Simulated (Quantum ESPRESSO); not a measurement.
**Rb2Pd: band structure with PW91+D2**

Rb2Pd:

```
Rb Pd
1.0
     4.26620    0.00000    0.00000
    -2.13310    3.69464    0.00000
     0.00000    0.00000    5.95426
Rb Pd
2 1
Direct
  0.00000 0.00000 0.54994
  0.66667 0.33333 0.41241
  0.66667 0.33333 0.96731
```

The cell was built by a generator and needn't be a form met in nature.

```json
{
  "Program": "Quantum ESPRESSO 7.5",
  "Task": "band structure",
  "Functional": "PW91",
  "Dispersion": "D2",
  "Potentials or basis": "GBRV 1.5 PBE",
  "Cutoff": "612 eV",
  "Density cutoff": "4898 eV",
  "k mesh": "7 × 7 × 5",
  "Occupations": "fermi-dirac, width 0.05 eV",
  "Spin": "no spin polarisation",
  "Mixing beta": "0.5",
  "Most SCF iterations": "120",
  "SCF threshold": "6e-10 Ry"
}
```

The pressure is 11.8 GPa and the largest force is 3.148 eV/Å. The band gap on the k mesh is none (metal or under the smearing width).

Forces on the atoms (eV/Å):
```
Rb   0.000  0.000  3.148
Rb   0.000  0.000 -2.509
Pd   0.000  0.000 -0.639
```

Stress tensor (GPa, compression positive):
```
17.34  0.00  0.00
 0.00 17.34  0.00
 0.00  0.00  0.56
```

Levels at the corners of the path, in eV from the Fermi level:
```tsv
point	band 15	band 16	band 17	band 18	band 19	band 20
Γ	-1.90	-1.48	-1.48	1.09	2.36	2.36
M	-1.81	-1.19	0.03	0.07	1.06	2.27
K	-1.58	-1.51	-0.27	0.23	1.37	2.80
Γ	-1.90	-1.48	-1.48	1.09	2.36	2.36
A	-1.51	-1.51	-1.19	-0.69	1.94	1.94
L	-1.48	-1.19	0.06	0.30	1.02	2.28
H	-1.47	-1.43	-0.22	0.61	0.97	1.75
A	-1.51	-1.51	-1.19	-0.69	1.94	1.94
L	-1.48	-1.19	0.06	0.30	1.02	2.28
M	-1.81	-1.19	0.03	0.07	1.06	2.27
K	-1.58	-1.51	-0.27	0.23	1.37	2.80
H	-1.47	-1.43	-0.22	0.61	0.97	1.75
```

It took 65 s on 1 thread of AMD EPYC 9R45 96-Core Processor (Zen 5), with other jobs on the host, peak memory 0.33 GiB.

Caveat: D2 keeps the scale fitted for PBE; the potentials were made for another functional, which shifts forces and pressure; pairwise dispersion overbinds metals, which lowers pressure and volume.
